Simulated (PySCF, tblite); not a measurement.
# C₅H₁₁BO₂: Lewis adducts, NMR shifts, part 2 of 4

tblite 0.8.0 and PySCF 2.14.0. Atoms count from 0. Earlier steps stand in the parts before.

## 9. Single point (C₅H₁₂BO₂−): wB97X-D3(BJ)/ma-def2-SVP

Geometry: PBE0-D3(BJ)/ma-def2-SVP.

Job settings and geometry (Å):

```
{"job": {"kind": "sp", "xc": "wB97X", "basis": "ma-def2-SVP", "d3": "d3bj", "grid": 2}, "charge": -1, "multiplicity": 1}
C     -1.979020    -2.362105     1.027245
C     -1.679298    -1.439000     0.096124
C     -0.358248    -1.134502    -0.485204
B      0.197456     0.365295    -0.052538
O     -0.775849     1.349605    -0.527532
C     -0.517838     2.659761    -0.194612
O      1.510321     0.649374    -0.690973
C      2.625093     0.105309    -0.110092
H     -1.213768    -3.040453     1.423453
H     -2.987318    -2.452603     1.445219
H     -2.489647    -0.776477    -0.240326
H     -0.428946    -1.091282    -1.588759
H      0.380710    -1.909243    -0.213076
H     -1.330969     3.311574    -0.572712
H      0.437581     3.030383    -0.623280
H     -0.452326     2.810824     0.907786
H      2.684691     0.315516     0.982892
H      3.540616     0.517146    -0.582240
H      2.684992    -1.004132    -0.213945
H      0.343524     0.436798     1.204499
```

What it wrote:

```text
coarse grid: 16128 points
cycle   1  E = -372.7845835530  dE =  9.595e-01  |g| = 8.840e-01  |ddm| = 5.110e+00
cycle   2  E = -372.7729476524  dE =  1.164e-02  |g| = 1.007e+00  |ddm| = 4.243e+00
cycle   3  E = -372.9618222806  dE = -1.889e-01  |g| = 5.589e-02  |ddm| = 2.614e+00
cycle   4  E = -372.9626981347  dE = -8.759e-04  |g| = 2.497e-02  |ddm| = 2.355e-01
cycle   5  E = -372.9628766210  dE = -1.785e-04  |g| = 5.247e-03  |ddm| = 7.496e-02
cycle   6  E = -372.9628866381  dE = -1.002e-05  |g| = 1.769e-03  |ddm| = 2.689e-02
cycle   7  E = -372.9628876163  dE = -9.782e-07  |g| = 8.315e-04  |ddm| = 8.438e-03
final grid: 154128 points
cycle   8  E = -373.0248020684  dE = -3.353e-05  |g| = 6.620e-03  |ddm| = 5.787e-02
cycle   9  E = -373.0248018390  dE =  2.294e-07  |g| = 7.017e-03  |ddm| = 1.450e-02
cycle  10  E = -373.0248104554  dE = -8.616e-06  |g| = 3.771e-04  |ddm| = 8.873e-03
cycle  11  E = -373.0248104969  dE = -4.148e-08  |g| = 1.679e-04  |ddm| = 1.287e-03
cycle  12  E = -373.0248105063  dE = -9.330e-09  |g| = 3.121e-05  |ddm| = 8.270e-04
converged SCF energy = -373.0248105063
```

Wall time 13 s (1 thread of Arm Neoverse V1, shared host); peak memory 1 GiB.

## 10. Single point (C₅H₁₂BO₂−): wB97X-D3(BJ)/ma-def2-SVP in dichloromethane

Geometry: PBE0-D3(BJ)/ma-def2-SVP.

Settings changed since step 9:

```diff
@@ -1,2 +1,2 @@
-{"job": {"kind": "sp", "xc": "wB97X", "basis": "ma-def2-SVP", "d3": "d3bj", "grid": 2}, "charge": -1, "multiplicity": 1}
+{"job": {"kind": "sp", "xc": "wB97X", "basis": "ma-def2-SVP", "d3": "d3bj", "grid": 2, "solvent": "dichloromethane"}, "charge": -1, "multiplicity": 1}
 C     -1.979020    -2.362105     1.027245
```

What it wrote:

```text
final grid: 154128 points
cycle   1  E = -373.1000651949  dE = -2.486e-03  |g| = 3.329e-02  |ddm| = 9.924e-01
cycle   2  E = -373.1002974587  dE = -2.323e-04  |g| = 2.736e-02  |ddm| = 2.128e-01
cycle   3  E = -373.1004646876  dE = -1.672e-04  |g| = 5.257e-03  |ddm| = 4.770e-02
cycle   4  E = -373.1004791634  dE = -1.448e-05  |g| = 2.361e-03  |ddm| = 3.579e-02
cycle   5  E = -373.1004818564  dE = -2.693e-06  |g| = 4.962e-04  |ddm| = 1.590e-02
cycle   6  E = -373.1004820075  dE = -1.511e-07  |g| = 2.965e-04  |ddm| = 3.057e-03
cycle   7  E = -373.1004820475  dE = -3.998e-08  |g| = 5.403e-05  |ddm| = 1.808e-03
cycle   8  E = -373.1004820511  dE = -3.573e-09  |g| = 2.564e-05  |ddm| = 5.504e-04
converged SCF energy = -373.1004820511
```

Wall time 14 s (1 thread of Arm Neoverse V1, shared host); peak memory 1.2 GiB.

## 11. Single point (C5H11BO2): wB97X-D3(BJ)/ma-def2-SVP in dichloromethane

Geometry: PBE0-D3(BJ)/ma-def2-SVP.

Job settings and geometry (Å):

```
{"job": {"kind": "sp", "xc": "wB97X", "basis": "ma-def2-SVP", "d3": "d3bj", "grid": 2, "solvent": "dichloromethane"}, "charge": 0, "multiplicity": 1}
C     -2.079459    -2.254792     0.936269
C     -1.654886    -1.384942     0.015661
C     -0.226427    -1.104073    -0.317706
B      0.186223     0.420825    -0.209570
O     -0.786874     1.366399    -0.201133
C     -0.480329     2.738333    -0.139441
O      1.482341     0.849137    -0.167031
C      2.582257    -0.020862    -0.152470
H     -1.377855    -2.854352     1.526518
H     -3.144467    -2.396226     1.138249
H     -2.398517    -0.800929    -0.539685
H     -0.032404    -1.386069    -1.373529
H      0.445562    -1.739992     0.282258
H     -1.425999     3.297322    -0.166060
H      0.146550     3.051281    -0.989708
H      0.056074     2.987683     0.789991
H      2.614425    -0.617981     0.774576
H      3.498337     0.584149    -0.203364
H      2.573975    -0.711333    -1.012513
```

What it wrote:

```text
final grid: 148760 points
cycle   1  E = -372.4186325214  dE = -5.292e-04  |g| = 1.328e-02  |ddm| = 3.467e-01
cycle   2  E = -372.4186768976  dE = -4.438e-05  |g| = 1.050e-02  |ddm| = 6.532e-02
cycle   3  E = -372.4186989588  dE = -2.206e-05  |g| = 2.280e-03  |ddm| = 1.645e-02
cycle   4  E = -372.4187014256  dE = -2.467e-06  |g| = 9.308e-04  |ddm| = 1.139e-02
cycle   5  E = -372.4187017895  dE = -3.639e-07  |g| = 2.328e-04  |ddm| = 3.781e-03
cycle   6  E = -372.4187018085  dE = -1.905e-08  |g| = 8.877e-05  |ddm| = 7.341e-04
cycle   7  E = -372.4187018116  dE = -3.020e-09  |g| = 3.665e-05  |ddm| = 4.298e-04
converged SCF energy = -372.4187018116
```

It took 12 s on 1 thread of Arm Neoverse V1, shared host; peak memory 1.2 GiB.

## 12. Relaxing the molecule with GFN2-xTB

This step treats C₅H₁₁BFO₂−, `C=CC[B-](F)(OC)OC`.

Job settings and geometry (Å):

```
{"job": {"kind": "relax", "xc": "GFN2-xTB", "basis": "xTB"}, "charge": -1, "multiplicity": 1}
C     -2.063200    -2.260900     0.931000
C     -1.665600    -1.376300    -0.007400
C     -0.209000    -1.111700    -0.314500
B      0.183700     0.435400    -0.230200
O     -0.790100     1.362600    -0.189800
C     -0.491300     2.736600    -0.148200
O      1.482800     0.855000    -0.178000
C      2.593700    -0.011800    -0.147400
H     -1.368800    -2.861200     1.525300
H     -3.153800    -2.398900     1.143600
H     -2.405400    -0.804900    -0.546600
H     -0.040900    -1.392800    -1.373700
H      0.434400    -1.737600     0.298900
H     -1.418600     3.295400    -0.174900
H      0.139100     3.068200    -0.989200
H      0.049700     2.989600     0.811000
H      2.615600    -0.611800     0.777600
H      3.494800     0.572700    -0.206900
H      2.571900    -0.705500    -1.004100
F      0.255400     0.269600     1.270500
```

What it wrote:

```text
step      E/eV     max force
  0    -832.72698    6.452
  1    -834.07417    3.881
  2    -834.68511    2.226
  3    -834.90143    1.404
  4    -834.97610    0.991
  5    -835.04310    0.556
  6    -835.08482    0.493
  7    -835.10243    0.452
  8    -835.13130    0.372
  9    -835.14713    0.322
 10    -835.16337    0.328
 11    -835.17480    0.224
 12    -835.18328    0.193
 13    -835.18852    0.159
 14    -835.19271    0.165
 15    -835.19582    0.120
 16    -835.19779    0.097
 17    -835.19915    0.076
 18    -835.20043    0.089
 19    -835.20175    0.088
 20    -835.20292    0.075
 21    -835.20385    0.065
 22    -835.20467    0.070
 23    -835.20549    0.072
 24    -835.20625    0.065
 25    -835.20685    0.057
 26    -835.20736    0.057
 27    -835.20796    0.063
 28    -835.20876    0.070
 29    -835.20970    0.073
 30    -835.21060    0.068
 31    -835.21142    0.069
 32    -835.21222    0.062
 33    -835.21308    0.064
 34    -835.21385    0.063
 35    -835.21444    0.058
 36    -835.21498    0.065
 37    -835.21556    0.057
 38    -835.21616    0.055
 39    -835.21677    0.051
 40    -835.21742    0.056
 41    -835.21818    0.054
 42    -835.21901    0.057
 43    -835.21978    0.051
 44    -835.22043    0.054
 45    -835.22110    0.061
 46    -835.22181    0.057
 47    -835.22244    0.054
 48    -835.22305    0.056
 49    -835.22375    0.058
 50    -835.22469    0.073
 51    -835.22583    0.115
 52    -835.22654    0.132
 53    -835.22796    0.074
 54    -835.22898    0.069
 55    -835.22998    0.063
 56    -835.23078    0.068
 57    -835.23133    0.055
 58    -835.23174    0.050
 59    -835.23214    0.051
 60    -835.23258    0.056
 61    -835.23293    0.047
 62    -835.23315    0.036
 63    -835.23335    0.028
 64    -835.23361    0.037
 65    -835.23382    0.036
 66    -835.23397    0.026
 67    -835.23407    0.025
 68    -835.23415    0.026
 69    -835.23423    0.026
 70    -835.23428    0.015
 71    -835.23431    0.011
 72    -835.23433    0.013
 73    -835.23435    0.014
 74    -835.23437    0.009
```

The steps of the relaxation: (not every step is listed)

```tsv
step	energy from step 0 (eV)	largest force (eV/Å)
0	0.0000	6.4521
1	-1.3472	3.8812
2	-1.9581	2.2258
3	-2.1744	1.4035
4	-2.2491	0.9913
5	-2.3161	0.5557
6	-2.3578	0.4926
7	-2.3755	0.4516
8	-2.4043	0.3721
14	-2.4657	0.1653
20	-2.4759	0.0748
26	-2.4804	0.0569
32	-2.4852	0.0620
38	-2.4892	0.0546
44	-2.4934	0.0545
50	-2.4977	0.0730
56	-2.5038	0.0681
62	-2.5062	0.0361
68	-2.5072	0.0260
69	-2.5072	0.0255
70	-2.5073	0.0147
71	-2.5073	0.0110
72	-2.5073	0.0128
73	-2.5074	0.0141
74	-2.5074	0.0094
```

Distances of close pairs at the start and the end, largest changes first:

```tsv
bond	before (Å)	after (Å)	change (Å)
B3–O6	1.366	1.495	+0.128
B3–O4	1.345	1.462	+0.117
C2–B3	1.598	1.677	+0.079
B3–F19	1.512	1.443	-0.068
C1–C2	1.512	1.471	-0.041
C0–H9	1.120	1.081	-0.039
C5–H15	1.130	1.100	-0.030
O6–C7	1.409	1.381	-0.028
```

The end geometry stands in the next job.

## 13. Infrared spectrum with GFN2-xTB

Job settings and geometry (Å):

```
{"job": {"kind": "ir", "xc": "GFN2-xTB", "basis": "xTB"}, "charge": -1, "multiplicity": 1}
C     -2.082066    -2.253535     0.929297
C     -1.681007    -1.400321    -0.004465
C     -0.290280    -1.152973    -0.415124
B      0.219684     0.381142     0.031660
O     -0.785569     1.354430    -0.392374
C     -0.512224     2.682590    -0.091820
O      1.534349     0.738199    -0.582938
C      2.638304     0.017531    -0.171401
H     -1.383484    -2.880865     1.461854
H     -3.117591    -2.344052     1.225924
H     -2.412485    -0.774222    -0.501065
H     -0.207607    -1.195708    -1.502985
H      0.377561    -1.900204     0.019560
H     -1.380996     3.285519    -0.387302
H      0.374348     3.043704    -0.632035
H     -0.333027     2.825373     0.983554
H      2.694947    -0.061811     0.923623
H      3.540724     0.531148    -0.530716
H      2.641425    -1.007822    -0.581749
F      0.379335     0.423605     1.465419
```

What it wrote:

```text
mode    cm-1     km/mol
  1      37.3      0.55
  2      70.0      5.90
  3      72.7      1.49
  4      93.9      4.31
  5     121.9      3.87
  6     139.9      1.78
  7     147.6      3.72
  8     183.5      3.09
  9     245.0      0.93
 10     279.0      2.39
 11     313.4     11.94
 12     375.7      4.30
 13     400.1      4.08
 14     461.6      0.61
 15     491.7      4.76
 16     594.0      1.91
 17     674.8     17.89
 18     731.6     97.27
 19     815.2    147.58
 20     825.8    292.06
 21     903.4    192.24
 22     930.9    273.43
 23     970.1     83.14
 24    1013.0      8.90
 25    1079.7     57.63
 26    1084.9    175.97
 27    1104.8    142.91
 28    1144.2      2.61
 29    1149.4      4.95
 30    1171.3     41.81
 31    1179.9     71.02
 32    1180.9     49.88
 33    1220.0      3.28
 34    1291.7      7.41
 35    1405.4     15.97
 36    1418.9     16.96
 37    1426.5     37.79
 38    1482.8      2.01
 39    1485.8      1.84
 40    1497.6      1.52
 41    1512.6      0.09
 42    1515.3      0.51
 43    1692.8     97.84
 44    2783.6    135.01
 45    2839.8     88.94
 46    2856.3    104.27
 47    2862.4    110.48
 48    2882.8    136.08
 49    2890.6    119.14
 50    2954.1    112.97
 51    2963.0     79.12
 52    3035.3     57.31
 53    3051.6    100.47
 54    3076.0    136.10
ZPE 407.522  H(298)-E 441.619  G(298)-E 310.508 kJ/mol  S 439.75 J/(mol K)
```

Which atoms move in the most intense modes:

```tsv
cm⁻¹	km/mol	atoms
815	147.6	B3 28 %, H9 25 %, C0 15 %, H8 13 %
826	292.1	B3 43 %, H9 26 %
903	192.2	B3 48 %, C2 15 %, H11 13 %
931	273.4	B3 64 %, C2 11 %
1085	176.0	C5 33 %, O4 33 %
1105	142.9	O6 38 %, C7 38 %
2883	136.1	H17 59 %, H16 30 %
3076	136.1	H8 84 %
```

## 14. Optimising the geometry at PBE0-D3(BJ)/ma-def2-SVP

This step treats C₅H₁₁BFO₂−, `C=CC[B-](F)(OC)OC`.

Settings changed since step 13:

```diff
@@ -1,2 +1,2 @@
-{"job": {"kind": "ir", "xc": "GFN2-xTB", "basis": "xTB"}, "charge": -1, "multiplicity": 1}
+{"job": {"xc": "PBE0", "basis": "ma-def2-SVP", "d3": "d3bj", "grid": 1, "kind": "geom"}, "charge": -1, "multiplicity": 1}
 C     -2.082066    -2.253535     0.929297
```

What it wrote:

```text
step   0  E = -471.59510002  max force = 0.015329
step   1  E = -471.59707395  max force = 0.004483
step   2  E = -471.59733575  max force = 0.003077
step   3  E = -471.59750614  max force = 0.002395
step   4  E = -471.59756041  max force = 0.001017
step   5  E = -471.59758973  max force = 0.000597
step   6  E = -471.59762976  max force = 0.000811
step   7  E = -471.59765875  max force = 0.000784
step   8  E = -471.59766687  max force = 0.000282
optimisation converged
```

It took 3.3 min on 1 thread of Arm Neoverse V1, shared host; peak memory 0.97 GiB.

Relaxation path:

```tsv
step	energy from step 0 (eV)	largest force component (eV/Å)
0	0.0000	0.7882
1	-0.0537	0.2305
2	-0.0608	0.1582
3	-0.0655	0.1232
4	-0.0670	0.0523
5	-0.0677	0.0307
6	-0.0688	0.0417
7	-0.0696	0.0403
8	-0.0698	0.0145
```

Close pairs (by a distance rule), those that changed most:

```tsv
bond	before (Å)	after (Å)	change (Å)
C2–B3	1.677	1.651	-0.026
B3–O6	1.495	1.475	-0.020
C0–H8	1.079	1.096	+0.017
C0–C1	1.327	1.343	+0.016
C1–H10	1.083	1.099	+0.016
C0–H9	1.081	1.095	+0.014
C2–H11	1.092	1.106	+0.014
C2–H12	1.092	1.104	+0.012
```

The final coordinates are the input of the step that follows.

```tsv
at the end point	value
point group (found at 0.08 Å tolerance)	C1
rotational constants (GHz, main isotopes)	2.050, 1.156, 0.899
```

## 15. Single point (C5H11BFO2−): wB97X-D3(BJ)/ma-def2-SVP

Geometry: PBE0-D3(BJ)/ma-def2-SVP.

Job settings and geometry (Å):

```
{"job": {"kind": "sp", "xc": "wB97X", "basis": "ma-def2-SVP", "d3": "d3bj", "grid": 2}, "charge": -1, "multiplicity": 1}
C     -2.070384    -2.257017     1.199240
C     -1.721963    -1.364856     0.257292
C     -0.383689    -1.146651    -0.331127
B      0.211530     0.366974    -0.045588
O     -0.744919     1.334681    -0.558194
C     -0.437342     2.669853    -0.380517
O      1.508668     0.583337    -0.712878
C      2.628399    -0.010115    -0.176994
H     -1.340020    -2.961833     1.614103
H     -3.084303    -2.292232     1.611813
H     -2.495841    -0.671203    -0.100419
H     -0.446050    -1.212385    -1.433223
H      0.326726    -1.916285     0.018814
H     -1.211560     3.293814    -0.868167
H      0.543764     2.938989    -0.822523
H     -0.402402     2.958596     0.691263
H      2.779255     0.244821     0.892215
H      3.527533     0.322824    -0.732668
H      2.606990    -1.122585    -0.238072
F      0.406075     0.558518     1.376198
```

What it wrote:

```text
coarse grid: 16600 points
cycle   1  E = -472.0063091228  dE =  1.078e+00  |g| = 9.640e-01  |ddm| = 5.420e+00
cycle   2  E = -472.0213597841  dE = -1.505e-02  |g| = 1.025e+00  |ddm| = 4.146e+00
cycle   3  E = -472.2037664381  dE = -1.824e-01  |g| = 5.452e-02  |ddm| = 2.188e+00
cycle   4  E = -472.2045501398  dE = -7.837e-04  |g| = 2.942e-02  |ddm| = 2.167e-01
cycle   5  E = -472.2047388964  dE = -1.888e-04  |g| = 9.393e-03  |ddm| = 7.404e-02
cycle   6  E = -472.2047565989  dE = -1.770e-05  |g| = 2.799e-03  |ddm| = 2.334e-02
cycle   7  E = -472.2047586808  dE = -2.082e-06  |g| = 5.988e-04  |ddm| = 1.094e-02
final grid: 160360 points
cycle   8  E = -472.2809050540  dE = -4.494e-05  |g| = 7.858e-03  |ddm| = 6.910e-02
cycle   9  E = -472.2809039336  dE =  1.120e-06  |g| = 8.595e-03  |ddm| = 1.869e-02
cycle  10  E = -472.2809161881  dE = -1.225e-05  |g| = 4.084e-04  |ddm| = 9.992e-03
cycle  11  E = -472.2809162360  dE = -4.790e-08  |g| = 1.959e-04  |ddm| = 1.567e-03
cycle  12  E = -472.2809162472  dE = -1.127e-08  |g| = 4.199e-05  |ddm| = 7.330e-04
cycle  13  E = -472.2809162479  dE = -6.781e-10  |g| = 2.299e-05  |ddm| = 1.832e-04
converged SCF energy = -472.2809162479
```

Run time: 18 s. Hardware: 1 thread of Arm Neoverse V1, shared host; peak memory 1.1 GiB.

## 16. Single point (C5H11BFO2−): wB97X-D3(BJ)/ma-def2-SVP in dichloromethane

Geometry: PBE0-D3(BJ)/ma-def2-SVP.

Settings changed since step 15:

```diff
@@ -1,2 +1,2 @@
-{"job": {"kind": "sp", "xc": "wB97X", "basis": "ma-def2-SVP", "d3": "d3bj", "grid": 2}, "charge": -1, "multiplicity": 1}
+{"job": {"kind": "sp", "xc": "wB97X", "basis": "ma-def2-SVP", "d3": "d3bj", "grid": 2, "solvent": "dichloromethane"}, "charge": -1, "multiplicity": 1}
 C     -2.070384    -2.257017     1.199240
```

What it wrote:

```text
final grid: 160360 points
cycle   1  E = -472.3575073367  dE = -2.395e-03  |g| = 3.224e-02  |ddm| = 1.061e+00
cycle   2  E = -472.3577293687  dE = -2.220e-04  |g| = 2.464e-02  |ddm| = 2.193e-01
cycle   3  E = -472.3578655361  dE = -1.362e-04  |g| = 5.151e-03  |ddm| = 4.596e-02
cycle   4  E = -472.3578778458  dE = -1.231e-05  |g| = 2.231e-03  |ddm| = 3.343e-02
cycle   5  E = -472.3578800121  dE = -2.166e-06  |g| = 5.550e-04  |ddm| = 1.434e-02
cycle   6  E = -472.3578801416  dE = -1.295e-07  |g| = 2.742e-04  |ddm| = 2.521e-03
cycle   7  E = -472.3578801726  dE = -3.108e-08  |g| = 5.755e-05  |ddm| = 1.753e-03
cycle   8  E = -472.3578801758  dE = -3.171e-09  |g| = 2.717e-05  |ddm| = 5.978e-04
converged SCF energy = -472.3578801758
```

Run time: 18 s. Hardware: 1 thread of Arm Neoverse V1, shared host; peak memory 1.3 GiB.

(Continued in part 3 of 4.)
